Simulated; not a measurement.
# CH6BNO: molecular dynamics, part 2 of 2

Aim: follow the molecule's vibrations and see whether its bonds hold. The start is relaxed first. Runs: 40 steps of 2.5 fs under a Langevin thermostat at 1500 K; 150 steps of 1 fs under a Nosé-Hoover thermostat at 2000 K. SMILES of the start: CB(N)O.

RKS PBE0/6-31G*. Earlier steps stand in the parts before.

**6. The output, continued: dynamics from the start**

The log, continued (excerpt; [...] marks lines left out):

```text
md step    75: t =    75.00 fs  T =  1894.3 K  F+E_penalty+E_count = -5343.09273947 eV  E_kin = 1.958857 eV  conserved = -5342.39069902 eV  (24 SCF iters)
[...]
md step    94: t =    94.00 fs  T =  1854.0 K  F+E_penalty+E_count = -5342.05866185 eV  E_kin = 1.917211 eV  conserved = -5342.37552626 eV  (24 SCF iters)
[...]
md step   113: t =   113.00 fs  T =  1863.9 K  F+E_penalty+E_count = -5341.16210670 eV  E_kin = 1.927381 eV  conserved = -5342.30938020 eV  (24 SCF iters)
[...]
md step   132: t =   132.00 fs  T =  3341.2 K  F+E_penalty+E_count = -5341.77037731 eV  E_kin = 3.455071 eV  conserved = -5342.34789681 eV  (27 SCF iters)
[...]
md step   149: t =   149.00 fs  T =  3663.3 K  F+E_penalty+E_count = -5341.77914630 eV  E_kin = 3.788154 eV  conserved = -5342.36494227 eV  (27 SCF iters)
[...]
Atom 0 at    -0.063582    -0.027446    -0.080069 Å, force     2.898483    -0.779875    -0.502146 eV/Å
Atom 1 at    -0.086829    -0.792441     1.055191 Å, force    -0.099860    -2.402902     0.430360 eV/Å
Atom 2 at    -0.742765    -1.528470     0.937576 Å, force     0.739861     1.088531     0.756223 eV/Å
Atom 3 at     1.432565     0.068697    -0.828278 Å, force    -1.215712     3.022813     6.236071 eV/Å
Atom 4 at     2.184490    -0.704771    -0.844162 Å, force     0.502872    -1.219527     3.222857 eV/Å
Atom 5 at     1.647044    -0.051069    -1.766753 Å, force    -0.899906     1.674246    -7.214629 eV/Å
Atom 6 at     1.869591     1.091677    -0.389352 Å, force    -0.337744    -2.223185    -1.268149 eV/Å
Atom 7 at    -1.344542     0.497493    -0.341328 Å, force    -0.942285     0.830351    -4.014886 eV/Å
Atom 8 at    -1.809703    -0.447794    -0.378862 Å, force    -0.635366     1.808013    -0.181968 eV/Å
Atom 9 at    -1.436970     1.034680    -1.308783 Å, force    -0.010344    -1.798465     2.536266 eV/Å
Dipole moment:    -0.245683    -0.278987    -0.481281 e Å
```

It took 5.1 min on 1 thread of Arm Neoverse V2, shared host; peak memory 0.13 GiB.

**7. What the atoms did**

The trajectory, every 11 steps (energies from step 0):

```
time (fs)  T (K)  potential energy change (meV/atom)  conserved energy change (meV/atom)
      0.0   2000                                 0.0                                0.00
     11.0   1432                                61.3                                0.79
     22.0    974                               115.0                                1.32
     33.0   1054                               119.9                                1.80
     44.0   1298                               116.7                                1.33
     55.0   1216                               152.0                                2.49
     66.0   1868                               108.7                                0.88
     77.0   2588                                77.6                                2.24
     88.0   2505                               139.1                                3.17
     99.0   1846                               256.8                                4.27
    110.0   2507                               244.9                                4.08
    121.0   3374                               213.9                                5.28
    132.0   3341                               272.8                                8.19
    143.0   1997                               438.0                               10.08
    150.0   3325                               309.3                                7.86
```

time (fs), T (K) and a bar:
```
      0.0       2000 ############
      7.0        679 
     13.0       1232 #####
     20.0        703 
     26.0       1374 ######
     33.0       1054 ###
     39.0       1802 ##########
     46.0        923 ##
     52.0       1556 ########
     59.0        960 ###
     65.0       1684 #########
     72.0       1457 #######
     78.0       2645 ##################
     85.0       1413 #######
     91.0       3015 ######################
     98.0       1309 ######
    104.0       3030 ######################
    111.0       2640 ##################
    117.0       3184 #######################
    124.0       3240 ########################
    130.0       3928 ##############################
    137.0       2321 ###############
    143.0       1997 ############
    150.0       3325 ########################
```

Maxima of the velocity power spectrum (cm⁻¹, relative height; resolution about 440 cm⁻¹): 330 (99), 1280 (100).

**8. Snapshots as a file**

Positions (Å) and forces (eV/Å):

```xyz
10
time_fs=19.0 T=577 dE=1.5666
B    -0.205   -0.174    0.038    3.627    1.312   -4.968
O     0.142   -0.485    1.285   -2.503    0.246    2.585
H    -0.589   -0.198    1.880    0.537   -0.660    0.051
C     1.230    0.043   -0.731    3.170    1.157   -2.490
H     2.152   -0.359   -0.226   -1.071   -0.601   -0.134
H     1.533   -0.091   -1.928   -1.514   -0.114    2.843
H     1.608    1.118   -0.635   -1.169   -0.531    0.035
N    -1.297    0.203   -0.812   -2.397   -1.998    4.331
H    -2.183   -0.306   -0.606    0.593    1.052   -0.350
H    -1.185    0.312   -1.769    0.727    0.137   -1.903
10
time_fs=38.0 T=1830 dE=0.4834
B    -0.043   -0.145   -0.036   -1.742    1.229    0.024
O     0.036   -0.496    1.285   -0.732   -0.518    0.761
H    -0.818   -0.693    1.736    0.795    0.300   -0.707
C     1.295    0.109   -0.783    0.122   -1.433   -1.823
H     2.087    0.067   -0.028    0.333   -0.218   -0.486
H     1.348   -0.759   -1.584    0.522    1.532    1.544
H     1.356    1.054   -1.363   -0.119   -0.424    0.412
N    -1.286    0.144   -0.708   -1.747   -0.114    1.532
H    -2.284    0.323   -0.424    1.809   -0.749    0.615
H    -1.311    0.387   -1.652    0.760    0.395   -1.871
10
time_fs=56.0 T=944 dE=1.8220
B     0.087    0.035   -0.103   -4.356   -2.950    3.640
O    -0.152   -0.551    1.294    2.662    1.092   -1.636
H    -0.935   -1.109    1.426    0.176    0.660   -0.773
C     1.440    0.111   -0.894   -2.346    2.829    2.212
H     2.144    0.603   -0.213    0.391    0.121   -0.765
H     1.665   -0.862   -1.056    1.298   -3.392   -0.550
H     1.149    0.566   -1.819    0.710    0.802   -0.713
N    -1.300    0.072   -0.588    0.339    1.335   -0.230
H    -2.054    0.496   -0.055    0.489   -0.982    1.716
H    -1.562    0.600   -1.368    0.639    0.484   -2.901
10
time_fs=75.0 T=1894 dE=1.4052
B    -0.076   -0.103   -0.055    5.113    0.088    1.336
O    -0.051   -0.563    1.249    0.340   -0.359   -0.473
H    -0.893   -1.010    1.289   -0.603   -0.281    0.934
C     1.351    0.107   -0.826    3.316   -1.504   -1.517
H     2.015    1.038   -0.792   -1.767   -0.404    0.114
H     2.318   -0.621   -0.530   -3.058    1.105   -0.302
H     1.250   -0.130   -1.970    0.022    0.559    1.854
N    -1.248    0.234   -0.587   -5.514    0.539   -2.055
H    -2.182    0.053   -0.220    0.617   -0.205    1.490
H    -1.597    0.429   -1.500    1.534    0.463   -1.380
10
time_fs=94.0 T=1854 dE=2.4393
B    -0.232   -0.189    0.042    5.054    0.403   -4.008
O     0.158   -0.716    1.232   -2.301    0.457    0.951
H    -0.404   -0.251    1.853   -0.530   -0.442    1.320
C     1.213    0.046   -0.734    3.464    2.445   -0.575
H     1.131    1.040   -1.226   -0.542    0.022   -0.035
H     2.199    0.413   -0.043   -2.695   -1.716   -1.207
H     1.724   -0.456   -1.632   -1.076   -0.346    1.390
N    -1.266    0.416   -0.734   -2.619   -1.020   -0.289
H    -2.191    0.018   -0.742   -0.881   -0.085    1.679
H    -1.306    0.561   -1.756    2.125    0.282    0.773
10
time_fs=112.0 T=2285 dE=2.7740
B    -0.025   -0.143   -0.051   -5.987    1.097    2.449
O     0.073   -0.775    1.243    0.750    0.029   -2.449
H    -0.139   -0.540    2.143   -0.650    0.582   -0.296
C     1.195    0.165   -0.819   -1.134   -3.512   -2.345
H     1.145    0.144   -1.899    0.394    0.851    0.010
H     1.526    0.813   -0.145    2.776    3.865    1.911
H     1.489   -0.758   -0.424    2.510   -2.024   -0.139
N    -1.289    0.331   -0.693    1.470    2.851   -1.986
H    -2.199    0.756   -0.510   -0.004   -1.304    1.421
H    -1.004    1.096   -1.430   -0.124   -2.436    1.424
10
time_fs=131.0 T=3583 dE=2.4351
B     0.003   -0.012   -0.046    0.274   -0.989    0.471
O    -0.094   -0.768    1.110   -0.782   -0.106    0.741
H    -1.071   -0.840    1.332    1.985   -0.031   -0.112
C     1.503    0.094   -0.808   -3.168    1.968   -5.016
H     1.276   -0.689   -1.792    1.516    1.429    3.100
H     1.330    1.123   -1.658    0.866   -2.515    2.883
H     2.554    0.183   -0.344   -1.974   -0.628   -0.752
N    -1.340    0.354   -0.441   -1.928    1.413   -3.677
H    -2.207    0.021    0.077    1.839    0.579   -0.954
H    -1.674    0.744   -1.444    1.373   -1.119    3.317
10
time_fs=150.0 T=3325 dE=3.0932
B    -0.064   -0.027   -0.080    2.898   -0.780   -0.502
O    -0.087   -0.792    1.055   -0.100   -2.403    0.430
H    -0.743   -1.528    0.938    0.740    1.089    0.756
C     1.433    0.069   -0.828   -1.216    3.023    6.236
H     2.184   -0.705   -0.844    0.503   -1.220    3.223
H     1.647   -0.051   -1.767   -0.900    1.674   -7.215
H     1.870    1.092   -0.389   -0.338   -2.223   -1.268
N    -1.345    0.497   -0.341   -0.942    0.830   -4.015
H    -1.810   -0.448   -0.379   -0.635    1.808   -0.182
H    -1.437    1.035   -1.309   -0.010   -1.798    2.536
```

Reading of run 2. Against a set 2000 K the second half averages 2662 K with a spread of 718 K. The conserved energy strays from its start by at most 12.74 meV/atom, 6.3 % of the mean kinetic energy, which is poor: the step of 1 fs is too long for the fastest motion. The bonds all hold.

**9. Results**

What follows sums up all 2 parts.

| quantity | value |
| --- | --- |
| relaxation of the start | 11 moves, 1.113 eV lower |
| run 1: length | 40 steps of 2.5 fs |
| run 1: temperature, first and last step | 1350 and 267034 K |
| run 1: temperature, second half | mean 888909 K, from 1563 to 3998286 K |
| run 1: potential energy, second half | +1695 meV/atom from this run's first step |
| run 1: bonds formed or broken | 4 |
| run 2: length | 150 steps of 1 fs |
| run 2: temperature, first and last step | 2000 and 3325 K |
| run 2: temperature, second half | mean 2662 K, from 861 to 4069 K |
| run 2: potential energy, second half | +239 meV/atom from this run's first step |
| run 2: largest change of the conserved energy | 12.74 meV/atom |
| run 2: bonds formed or broken | 0 |

**Reading.** Mean temperatures of the second halves: none that means anything (unstable run), 2662 K. Bonds changed in run 1 (an artefact of the unstable or too long step). 150 fs on 10 atoms is far too short and small for converged averages. The nuclei move classically, without zero-point motion, which matters most for hydrogen.
